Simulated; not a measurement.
# Cr3N2: one candidate of a structure search, part 3 of 3

The task: take a trial cell of Cr3N2 to zero force and stress.

DFT PBE, scalar-relativistic, plane waves, PAW. The steps go on from the part before.

## (4) Full relaxation

The end of the coarse run is made exact in the group found at a tolerance of 0.06 Å and reduced to its primitive cell.

Contents of input.yaml:

```yaml
crystal:
  lattice:
    - [2.9005972363, 0.0, 0.0]
    - [0.0, 2.9005972363, 0.0]
    - [0.0, 0.0, 6.6159670852]
  atoms:
    - { symbol: Cr, position: [0.0, 0.0, 0.2243923525], spin: 1.95 }
    - { symbol: Cr, position: [0.0, 0.0, 0.7756076475], spin: 1.95 }
    - { symbol: Cr, position: [0.5, 0.5, 0.0], spin: -2.05 }
    - { symbol: "N", position: [0.0, 0.0, 0.5], spin: -0.21 }
    - { symbol: "N", position: [0.5, 0.5, 0.5] }
basis:
  ecutwfc: 420
kpoints:
  mp_grid: { grid: [14, 14, 6] }
hamiltonian:
  xc: pbe
scf:
  occupations: { method: gaussian, width: 0.1 }
output:
  forces: true
  stress: true
  eigenvalues: true
  populations: true
magnetization:
  spin_polarized: true
relax:
  adjacent_minimum: "off"
  f_tol: 0.01
  max_steps: 80
  cell: { stress_tol: 0.05 }
```

Run with:

```bash
> dft run input.yaml --threads 1 --pin off --max-ram 2560MiB --backend cpu --events-out ev --progress --plain --runs-dir out
```

What it wrote:

```text
Warning: RAYON_NUM_THREADS=1 ignored (pool sized by the plan → 1); use --threads N
Engine: dft, aarch64-unknown-linux-gnu
Pseudopotentials: kind: paw
Pseudopotential: Cr, paw, valence charge 14, recommended cutoff 420 eV (normal), Cr.paw
Pseudopotential: N, paw, valence charge 5, recommended cutoff 420 eV (normal), N.paw
Functional definition: PBE
  parameter kappa = 0.804
  parameter beta = 0.06672455060314922
  exchange = pbe_x(kappa = kappa, mu = beta*pi^2/3)
  correlation = pbe_c(beta = beta)
Crystal: 5 atoms, lattice volume = 55.663 Å³
Basis set: ecut = 420 eV, 1075 PW (Γ), exchange–correlation on 40×40×90 points (8 copies of the dense FFT grid, shifted against one another)
Bands: 35, of which v1, the nominal top of the filled ones, is band 26 counted from 1 (25 counted from 0)
Symmetry: 16 space group operations
Space group: P4/mmm (ITA 123), of the structure as read, at distance tolerance 3.8e-5 Å
Magnetic group: BNS 123.339 (UNI 999), of the structure as read, at distance tolerance 3.8e-5 Å
k-points: 144 of 1176
Non-local potential: Cr, projectors of the file, l = 0: 3, l = 1: 2, l = 2: 3, l = 3: 1
Non-local potential: N, projectors of the file, l = 0: 2, l = 1: 2, l = 2: 1
PAW form: soft (Blöchl's): semilocal exchange-correlation on the pseudo side does not see the compensation charge
PAW one-centre angular grid: Cr, 590 points (default); XC on 64 Gauss nodes
PAW one-centre angular grid: N, 110 points (default); XC on 64 Gauss nodes
Initial density: superposition of atomic densities (chi_scale 0.1, normalization cell, long waves 71 % of neutral atoms (reshape's long-wave potential 1.71 eV rms, cloud 2.10 Å wide))
Starting moments: Σ|m| = 6.16 μB on 4 of 5 sites
Initial wavefunctions: pseudopotential atomic-orbital guess
Functional: x = pbe(κ = 0.804, μ = 0.2195149727645171), c = pbe(β = 0.06672455060314922)
SCF iter   1: F=—  HF=-10907.747710 eV  |F-HF|=—  |Δ(HF+E_count)|=         —  Δρ=1.08e-1 (↑1.08e-1 ↓9.52e-2)  dr2=1.03e2  dr2_m=1.38e-1  M=1.285 μB ∫|m|=4.903 μB  β_m=0.30  ethr=3.10e-3  ⟨swp⟩=5.6  Hψ=35620  notcnv=0
Mixer restart at iter 1: flushing history
preconditioner: auto → Kerker (q_TF=auto, 2.698 Å⁻¹)  [metal: Δε(μ)=0.001 eV  Ē_g=6.317 eV  σ=0.100 eV  W_gap=0.01  n_scr=16 (ndim 8)  ℏωp=26.3 eV  f_vac=0.000  D(μ)=6.25/eV (n_scr^D=84)]
spin=Collinear: Kerker preconditioning applied to the charge; magnetization (m = ρ↑ − ρ↓) channel mixes plain (no charge-response kernel on spin).
SCF iter   2: F=—  HF=-10901.022595 eV  |F-HF|=—  |Δ(HF+E_count)|=    6.73e0  Δρ=6.61e-2 (↑6.61e-2 ↓5.79e-2)  dr2=4.66e1  dr2_m=1.03e-1  M=1.442 μB ∫|m|=4.913 μB  β_m=0.52  ethr=3.10e-3  ⟨swp⟩=2.8  Hψ=18924  notcnv=0  defer=541
SCF iter   3: F=—  HF=-10895.397550 eV  |F-HF|=—  |Δ(HF+E_count)|=    5.63e0  Δρ=3.20e-2 (↑3.20e-2 ↓3.13e-2)  dr2=4.17e0  dr2_m=3.86e-2  M=1.808 μB ∫|m|=5.150 μB  β_m=0.69  ethr=3.10e-3  ⟨swp⟩=3.1  Hψ=21495  notcnv=0  defer=675
SCF iter   4: F=—  HF=-10894.940453 eV  |F-HF|=—  |Δ(HF+E_count)|=   4.57e-1  Δρ=3.94e-2 (↑3.94e-2 ↓3.57e-2)  dr2=5.38e0  dr2_m=1.49e-2  M=1.878 μB ∫|m|=5.286 μB  β_m=0.58  ethr=3.10e-3  ⟨swp⟩=2.8  Hψ=18746  notcnv=0  defer=674
SCF iter   5: F=—  HF=-10895.015381 eV  |F-HF|=—  |Δ(HF+E_count)|=   7.49e-2  Δρ=1.13e-2 (↑1.13e-2 ↓1.03e-2)  dr2=1.80e-1  dr2_m=1.75e-2  M=1.996 μB ∫|m|=5.441 μB  β_m=0.71  ethr=3.10e-3  ⟨swp⟩=2.7  Hψ=16865  notcnv=0  defer=659
SCF iter   6: F=—  HF=-10895.300175 eV  |F-HF|=—  |Δ(HF+E_count)|=         —  Δρ=3.60e-2 (↑3.60e-2 ↓2.39e-2)  dr2=1.39e-1  dr2_m=4.46e-1  M=2.522 μB ∫|m|=6.630 μB  β_m=0.71  ethr=3.46e-4  ⟨swp⟩=2.1  Hψ=17498  notcnv=0  defer=652
Mixer restart at iter 6: flushing history
SCF iter   7: F=—  HF=-10895.221416 eV  |F-HF|=—  |Δ(HF+E_count)|=   7.88e-2  Δρ=1.16e-2 (↑6.29e-3 ↓1.16e-2)  dr2=2.68e-2  dr2_m=3.60e-2  M=2.484 μB ∫|m|=6.683 μB  β_m=0.80  ethr=2.67e-4  ⟨swp⟩=2.1  Hψ=19187  notcnv=0  defer=662
SCF iter   8: F=—  HF=-10895.234771 eV  |F-HF|=—  |Δ(HF+E_count)|=   1.34e-2  Δρ=1.34e-2 (↑1.34e-2 ↓4.90e-3)  dr2=5.58e-2  dr2_m=3.74e-2  M=2.602 μB ∫|m|=6.976 μB  β_m=0.73  ethr=5.16e-5  ⟨swp⟩=2.1  Hψ=19567  notcnv=0  defer=664
SCF iter   9: F=—  HF=-10895.220642 eV  |F-HF|=—  |Δ(HF+E_count)|=   1.41e-2  Δρ=1.87e-3 (↑1.87e-3 ↓1.74e-3)  dr2=6.25e-3  dr2_m=5.89e-4  M=2.577 μB ∫|m|=6.992 μB  β_m=0.66  ethr=5.16e-5  ⟨swp⟩=2.0  Hψ=19512  notcnv=0  defer=681
SCF iter  10: F=—  HF=-10895.220811 eV  |F-HF|=—  |Δ(HF+E_count)|=   1.70e-4  Δρ=6.54e-4 (↑6.54e-4 ↓6.37e-4)  dr2=8.48e-4  dr2_m=1.12e-4  M=2.584 μB ∫|m|=7.013 μB  β_m=0.83  ethr=1.20e-5  ⟨swp⟩=2.0  Hψ=12773  notcnv=0  defer=676
SCF iter  11: F=—  HF=-10895.220712 eV  |F-HF|=—  |Δ(HF+E_count)|=   9.88e-5  Δρ=7.71e-4 (↑3.15e-4 ↓7.71e-4)  dr2=4.66e-4  dr2_m=4.00e-5  M=2.595 μB ∫|m|=7.037 μB  β_m=0.72  ethr=1.63e-6  ⟨swp⟩=2.0  Hψ=16041  notcnv=0  defer=675
SCF iter  12: F=—  HF=-10895.220823 eV  |F-HF|=—  |Δ(HF+E_count)|=   1.11e-4  Δρ=3.19e-4 (↑3.19e-4 ↓2.04e-4)  dr2=9.64e-5  dr2_m=1.44e-5  M=2.595 μB ∫|m|=7.038 μB  β_m=0.86  ethr=8.97e-7  ⟨swp⟩=2.0  Hψ=15707  notcnv=0  defer=675
SCF iter  13: F=—  HF=-10895.220860 eV  |F-HF|=—  |Δ(HF+E_count)|=   3.65e-5  Δρ=1.39e-4 (↑1.14e-4 ↓1.39e-4)  dr2=2.52e-5  dr2_m=3.60e-6  M=2.595 μB ∫|m|=7.039 μB  β_m=0.93  ethr=1.85e-7  ⟨swp⟩=2.0  Hψ=13702  notcnv=0  defer=675
SCF iter  14: F=—  HF=-10895.220864 eV  |F-HF|=—  |Δ(HF+E_count)|=   4.11e-6  Δρ=6.03e-5 (↑6.03e-5 ↓3.24e-5)  dr2=1.89e-6  dr2_m=7.78e-7  M=2.595 μB ∫|m|=7.040 μB  β_m=0.96  ethr=4.85e-8  ⟨swp⟩=2.0  Hψ=13649  notcnv=0  defer=671
SCF iter  15: F=—  HF=-10895.220865 eV  |F-HF|=—  |Δ(HF+E_count)|=   9.74e-7  Δρ=1.63e-5 (↑1.51e-5 ↓1.63e-5)  dr2=1.83e-8  dr2_m=1.22e-7  M=2.596 μB ∫|m|=7.041 μB  β_m=0.98  ethr=3.64e-9  ⟨swp⟩=2.0  Hψ=13947  notcnv=0  defer=669
iter 16 did not close the SCF: its close was put off until two iterations running show no level that it waits for move by more than its bar (scf_convergence_deferred on its scf_iter line)
SCF iter  16: F=-10895.220865 eV  HF=-10895.220865 eV  |F-HF|=3.00e-8  |Δ(HF+E_count)|=   1.70e-7  Δρ=5.98e-6 (↑5.98e-6 ↓5.30e-6)  dr2=3.26e-8  dr2_m=6.54e-9  M=2.596 μB ∫|m|=7.041 μB  β_m=0.91  ethr=3.52e-11  ⟨swp⟩=7.2  Hψ=41299  notcnv=0
iter 17 did not close the SCF: its close was put off until two iterations running show no level that it waits for move by more than its bar (scf_convergence_deferred on its scf_iter line)
SCF iter  17: F=-10895.220865 eV  HF=-10895.220865 eV  |F-HF|=3.46e-8  |Δ(HF+E_count)|=  8.80e-10  Δρ=4.04e-6 (↑4.04e-6 ↓3.20e-6)  dr2=3.62e-8  dr2_m=7.34e-10  M=2.597 μB ∫|m|=7.041 μB  β_m=0.93  ethr=3.52e-11  ⟨swp⟩=1.0  Hψ=27567  notcnv=0
SCF iter  18: F=-10895.220865 eV  HF=-10895.220865 eV  |F-HF|=2.07e-9  |Δ(HF+E_count)|=   1.58e-9  Δρ=1.14e-6 (↑7.56e-7 ↓1.14e-6)  dr2=2.28e-9  dr2_m=5.65e-11  M=2.597 μB ∫|m|=7.041 μB  ethr=3.52e-11  ⟨swp⟩=1.1  Hψ=22029  notcnv=0
SCF 1 converged in 18 iterations: F = -10895.220865 eV  dr2 = 2.28e-9
relax step   1: F+E_penalty+E_count = -10895.22086475 eV  Δ(F+E_penalty+E_count) = +0.000e0 eV  max|allowed force component| = 1.786e-2 eV/Å  Δτ_max = 0.0000 Å  P = -0.746 GPa  Ω = 55.663 Å³  (18 SCF iters, dr2 threshold 1.00e-7 eV, accepted)
[... from here on, the SCF cycles and remarks between the steps are left out ...]
relax step   2: F+E_penalty+E_count = -10895.22249828 eV  Δ(F+E_penalty+E_count) = -1.634e-3 eV  max|allowed force component| = 4.067e-2 eV/Å  Δτ_max = 0.0011 Å  P = -0.291 GPa  Ω = 55.424 Å³  energy of the carried Pulay correction = +5.260e-4 eV  (11 SCF iters, dr2 threshold 5.00e-7 eV, accepted)
relax step   3: F+E_penalty+E_count = -10895.22334298 eV  Δ(F+E_penalty+E_count) = -8.447e-4 eV  max|allowed force component| = 1.674e-2 eV/Å  Δτ_max = 0.0019 Å  P = +0.144 GPa  Ω = 55.192 Å³  energy of the carried Pulay correction = +1.036e-3 eV  (13 SCF iters, dr2 threshold 4.79e-7 eV, accepted)
relax step   4: F+E_penalty+E_count = -10895.22336781 eV  Δ(F+E_penalty+E_count) = -2.484e-5 eV  max|allowed force component| = 1.327e-2 eV/Å  Δτ_max = 0.0004 Å  P = +0.052 GPa  Ω = 55.207 Å³  energy of the carried Pulay correction = +1.004e-3 eV  (9 SCF iters, dr2 threshold 3.79e-7 eV, accepted)
relax step   5: F+E_penalty+E_count = -10895.22335838 eV  Δ(F+E_penalty+E_count) = +9.437e-6 eV  max|allowed force component| = 3.969e-4 eV/Å  Δτ_max = 0.0005 Å  P = -0.001 GPa  Ω = 55.216 Å³  energy of the carried Pulay correction = +9.847e-4 eV  (10 SCF iters, dr2 threshold 3.50e-8 eV, accepted)
relax step   6: F+E_penalty+E_count = -10895.22252499 eV  Δ(F+E_penalty+E_count) = +8.334e-4 eV  max|allowed force component| = 1.981e-4 eV/Å  Δτ_max = 0.0000 Å  P = -0.025 GPa  Ω = 55.216 Å³  stress off target by 5.19e-2 GPa  SCF on the basis re-selected at this cell (its energy is not comparable with the rows above)  (11 SCF iters)
relax step   7: F+E_penalty+E_count = -10895.22256840 eV  Δ(F+E_penalty+E_count) = -4.342e-5 eV  max|allowed force component| = 1.602e-4 eV/Å  Δτ_max = 0.0001 Å  P = -0.000 GPa  Ω = 55.195 Å³  energy of the carried Pulay correction = +3.711e-5 eV  (9 SCF iters, dr2 threshold 6.75e-9 eV, accepted)
relax step   8: F+E_penalty+E_count = -10895.22252555 eV  Δ(F+E_penalty+E_count) = +4.285e-5 eV  max|allowed force component| = 6.478e-5 eV/Å  Δτ_max = 0.0000 Å  P = -0.001 GPa  Ω = 55.195 Å³  stress off target by 2.35e-3 GPa  SCF on the basis re-selected at this cell (its energy is not comparable with the rows above)  (8 SCF iters)
basis re-selected at this cell: Δ(F+E_penalty+E_count) = +4.285e-5 eV, ΔP = -0.000 GPa vs the last step (what re-selecting the basis moved, of the pressure what is left beyond the Pulay correction that the steps carried, after the strain that the cell walked since its last selection, with what the two solves' SCF thresholds leave and, on support functions, any second-order correction that the steps lacked; it is no measure of the basis error at this ecutwfc). This SCF's stress stands 2.35e-3 GPa from its target on what of the cell is left free (relax.cell.stress_tol is 5.00e-2 GPa) and its largest allowed force component is 6.48e-5 eV/Å (relax.f_tol is 1.00e-2 eV/Å): within both
SCF converged after 8 iterations
Magnetization: 2.5524 μB (27.2762 up, 24.7238 down)
Absolute magnetization: 6.9043 μB (∫|ρ↑−ρ↓|, with the PAW one-centre terms)
Spin contamination: 1.3610 ħ² per cell (⟨S²⟩ above its minimum at these occupations)
Per-site moments (μB) at R_I (Å): [(1.7089341291702433, 0.753420649699827), (1.7089341291702442, 0.7534206496998275), (-1.796645528386086, 1.041351142044091), (-0.1704099967476041, 0.753420649699827), (0.028462967048793118, 0.8419832056519887)]
Free energy (F): -10895.222526 eV
Harris-Foulkes:  -10895.222526 eV  (|F-HF|=2.36e-11)
Internal energy: -10895.207379 eV  (E = F + TS)
E sigma→0 (E₀):  -10895.214952 eV
Entropy (-TS):   -0.015146 eV (-3.029 meV/atom)
Fermi energy:    14.418937 eV
--- Per-component energies (eV) ---
  E_band       = -575.902204
  E_kinetic    = 1274.201674
  E_local      = -4797.300112  (includes V_loc(G=0)·N_el)
  E_nonlocal   = 337.021335
  E_hartree    = 2025.439215
  E_xc         = -534.391874
  E_vxc        = -680.745042  (∫ρ·V_xc dr)
  E_paw        = -3841.316006  (= ΣΔE_a)
  E_vpaw       = -759.959848  (= ΣTr[D̂ρ^β])
  E_aug_tail   = 0.001223  (compensation charges beyond the density's cutoff)
  E_ewald      = -5358.862834
  E_smearing   = -0.015146  (= −TS)
  E_closure    = 0.000000  (closes the sum)
  Σ components = -10895.222526   (vs F -10895.222526, Δ=0.00e0)
--- Forces (eV/Å), atoms counted from 1 ---
  atom   1  Cr     0.00000000    -0.00000000     0.00006478
  atom   2  Cr    -0.00000000     0.00000000    -0.00006478
  atom   3  Cr     0.00000000    -0.00000000     0.00000000
  atom   4  N     -0.00000000     0.00000000     0.00000000
  atom   5  N      0.00000000     0.00000000     0.00000000
  max |Σ_I F_I| component: 2.50e-29 eV/Å
--- Stress (GPa, compression-positive) ---
       -0.002343       0.000000      -0.000000
        0.000000      -0.002343      -0.000000
       -0.000000      -0.000000       0.002351
  P = ⅓ Tr σ = -0.0008 GPa (-0.008 kbar)
--- Band table (eV; the first three rows and the last of 288) ---
  k-point 0 ↑: bands = ["-58.2544", "-58.2460", "-55.9490", "-29.6823", "-29.6360", "-29.5438", "-29.5438", "-29.5257", "-29.5257", "-27.2973", "-27.2973", "-27.2342", "-3.6640", "4.6905", "7.3952", "8.2437", "9.5549", "9.5549", "10.2350", "11.0000", "11.4446", "12.0628", "13.3705", "13.3705", "13.8108", "14.0479", "14.0479", "14.2170", "14.8236", "15.3051", "16.1536", "16.1536", "16.5022", "16.7648", "17.9855"]
[... 3 lines left out ...]
--- Relaxed structure (6 steps of the walk, 6 accepted, 2 SCFs on fresh bases) ---
  F+E_penalty+E_count = -10895.22252555 eV   max|allowed force component| = 6.478e-5 eV/Å   (the final SCF, on the basis selected at the relaxed cell)
  cell:  # Å, volume = 55.1955 Å³
    - [2.886652287814345, 3.2919586243382416e-34, -1.170702785780287e-32]
    - [3.6577318048202682e-34, 2.886652287814345, 2.5604122633741878e-33]
    - [-2.6702539050731037e-32, 5.840039784576989e-33, 6.623912766894038]
  atoms:
    - { symbol: Cr, position: [6.193932446246353e-34, -1.6331954586896031e-37, 0.22426051390180862] }
    - { symbol: Cr, position: [-7.075233555393893e-34, -1.633195458692169e-37, 0.7757394860981915] }
    - { symbol: Cr, position: [0.49999999999999994, 0.49999999999999994, 8.193829855282072e-21] }
    - { symbol: N, position: [-1.6448741350110895e-34, -9.27355128565833e-36, 0.5] }
    - { symbol: N, position: [0.49999999999999994, 0.49999999999999994, 0.5] }
--- Löwdin populations: 5 sites ---
  site symbol       q [e]    m [muB]
     0     Cr     13.5581     2.3840
     1     Cr     13.5581     2.3840
     2     Cr     13.9105    -2.0992
     3      N      5.2724    -0.1999
     4      N      5.3981     0.0442
  spilling = 0.005823 (of n_electrons = 52.000000)
```

Wall time 6 min (1 thread of Arm Neoverse V1, shared host); peak memory 0.65 GiB.

Step by step:

| step | energy from step 1 (eV/cell) | largest force component (eV/Å) | pressure (GPa) | volume (Å³) |
| --- | --- | --- | --- | --- |
| 1 | 0.0000 | 0.0179 | -0.75 | 55.66 |
| 2 | -0.0016 | 0.0407 | -0.29 | 55.42 |
| 3 | -0.0025 | 0.0167 | 0.14 | 55.19 |
| 4 | -0.0025 | 0.0133 | 0.05 | 55.21 |
| 5 | -0.0025 | 0.0004 | 0.00 | 55.22 |
| 6 | -0.0017 | 0.0002 | -0.02 | 55.22 |
| 7 | -0.0017 | 0.0002 | 0.00 | 55.20 |
| 8 | -0.0017 | 0.0001 | 0.00 | 55.20 |

Step 1 is the start. Steps 6, 8 each repeat the geometry before them on a plane-wave basis chosen anew, so the energy can jump there without any move.

|  | before | after | change |
| --- | --- | --- | --- |
| a (Å) | 2.901 | 2.887 | -0.5 % |
| b (Å) | 2.901 | 2.887 | -0.5 % |
| c (Å) | 6.616 | 6.624 | +0.1 % |
| volume (Å³/atom) | 11.13 | 11.04 | -0.8 % |
| shortest distance (Å) | 1.823 | 1.826 | +0.2 % |
| space group (0.01 Å) | P4/mmm | P4/mmm | same |

The run keeps the 16 symmetry operations of the start, so it could not have lowered the symmetry.

Per atom:

| atom | moment in the atom's sphere (μB) | Löwdin electrons |
| --- | --- | --- |
| Cr1 | 1.71 | 13.56 |
| Cr2 | 1.71 | 13.56 |
| Cr3 | -1.80 | 13.91 |
| N4 | -0.17 | 5.27 |
| N5 | 0.03 | 5.40 |

The Löwdin counts miss 0.30 of the 52 electrons, which the atomic orbitals do not span, so they are no charges.

## (5) A further run, with the input changed

Contents of input.yaml:

```yaml
crystal:
  lattice:
    - [2.8866522878, 0.0, 0.0]
    - [0.0, 2.8866522878, 0.0]
    - [0.0, 0.0, 6.6239127669]
  atoms:
    - { symbol: Cr, position: [0.0, 0.0, 0.2242605139], spin: 1.95 }
    - { symbol: Cr, position: [0.0, 0.0, 0.7757394861], spin: 1.95 }
    - { symbol: Cr, position: [0.5, 0.5, 0.0], spin: -2.05 }
    - { symbol: "N", position: [0.0, 0.0, 0.5], spin: -0.21 }
    - { symbol: "N", position: [0.5, 0.5, 0.5] }
basis:
  ecutwfc: 420
kpoints:
  mp_grid: { grid: [14, 14, 6] }
hamiltonian:
  xc: pbe
  hubbard: { sites: [{ species: Cr, l: d, u_eff: 40.0 }] }
scf:
  occupations: { method: gaussian, width: 0.1 }
  max_iter: 80
output:
  forces: true
  eigenvalues: true
  stress: true
magnetization:
  spin_polarized: true
```

Run with:

```bash
> dft run input.yaml --threads 1 --pin off --max-ram 2560MiB --backend cpu --events-out ev --progress --plain --runs-dir out
```

What it wrote (excerpt; [...] marks lines left out):

```text
Warning: RAYON_NUM_THREADS=1 ignored (pool sized by the plan → 1); use --threads N
Cr: projections on atomic orbitals take those of the free atom [Ne] 3s2 3p6 3d5 4s1, of charge +0.00 (hamiltonian.pseudopotentials.projection_atoms); the dataset's partial waves leave at most 7.0e-7 of an orbital's norm unspanned inside its sphere
[...]
  atom   2  Cr     0.00000000     0.00000000     3.14910646
  atom   3  Cr    -0.00000000    -0.00000000    -0.00000000
  atom   4  N      0.00000000     0.00000000     0.00000000
  atom   5  N      0.00000000    -0.00000000    -0.00000000
[...]
--- Stress (GPa, compression-positive) ---
       65.489089      -0.000000      -0.000000
       -0.000000      65.489089      -0.000000
       -0.000000      -0.000000     153.069104
  P = ⅓ Tr σ = 94.6824 GPa (946.824 kbar)
--- Band table (eV; the first three rows and the last of 288) ---
[...]
Occupation matrices written to <dir>
```

Wall time 88 s (1 thread of Arm Neoverse V1, shared host); peak memory 0.83 GiB.

## (6) Checking the result

The program finished normally, with warnings (filled band counts differ across k points). It gives a pressure of 95 GPa and a largest force of 3.1 eV/Å, far from the sound run.

In the input, hamiltonian.hubbard.sites is [{species: Cr, l: d, u_eff: 40.0}]. The U is far outside the few eV that correlated shells need; it reshapes the shell's occupations.

The way back: delete hamiltonian.hubbard.sites.

| run | ending | energy change | pressure (GPa) | gap (eV) | abs. moment (μB) | force (eV/Å) | cycles | time |
| --- | --- | --- | --- | --- | --- | --- | --- | --- |
| step 4 | converged | 0 | 0.0 | 0.00 | 6.90 | 0.00 | - | 6 min |
| altered | converged | +4.27 eV/atom (U changed: no physical gain or loss) | 94.7 | 0.00 | 14.54 | 3.15 | 19 | 88 s |

Changing the Hubbard U moves the energy by +4.27 eV/atom, and the pressure goes from 0.0 to 94.7 GPa, the absolute moment goes from 6.90 to 14.54 μB and the largest force goes from 0.00 to 3.15 eV/Å. The U term adds an energy of its own, so the shift says nothing about which run is better. U shifts the shell's levels, filled ones down and empty ones up and enlarges the moments.

## (7) Outcome

This closing draws on all 3 parts. Changes of volume or cell count from the first structure of part 1.

```
                                                              quantity                                                                      value
                                symmetry at the end (tolerance 0.05 Å)                                               space group P4/mmm (No. 123)
                                                     conventional cell  a = 2.887 Å, b = 2.887 Å, c = 6.624 Å, α = 90.00°, β = 90.00°, γ = 90.00°
                                                                volume                                                              11.04 Å³/atom
energy over the elements (uncorrected; H, N, O, F and Cl as molecules)                                                              +1.21 eV/atom
                                                       gap on the mesh                                                               none (metal)
                                                          total moment                                                               2.55 μB/cell
```

What this shows: The space group P4/mmm (No. 123) is kept, and the volume per atom shrinks by 16.3 % from the first guess. The formation energy is positive, so the separate elements lie lower. No finished test with a distortion of lower symmetry is shown, so the end may be a saddle point. Other magnetic orders were not searched.
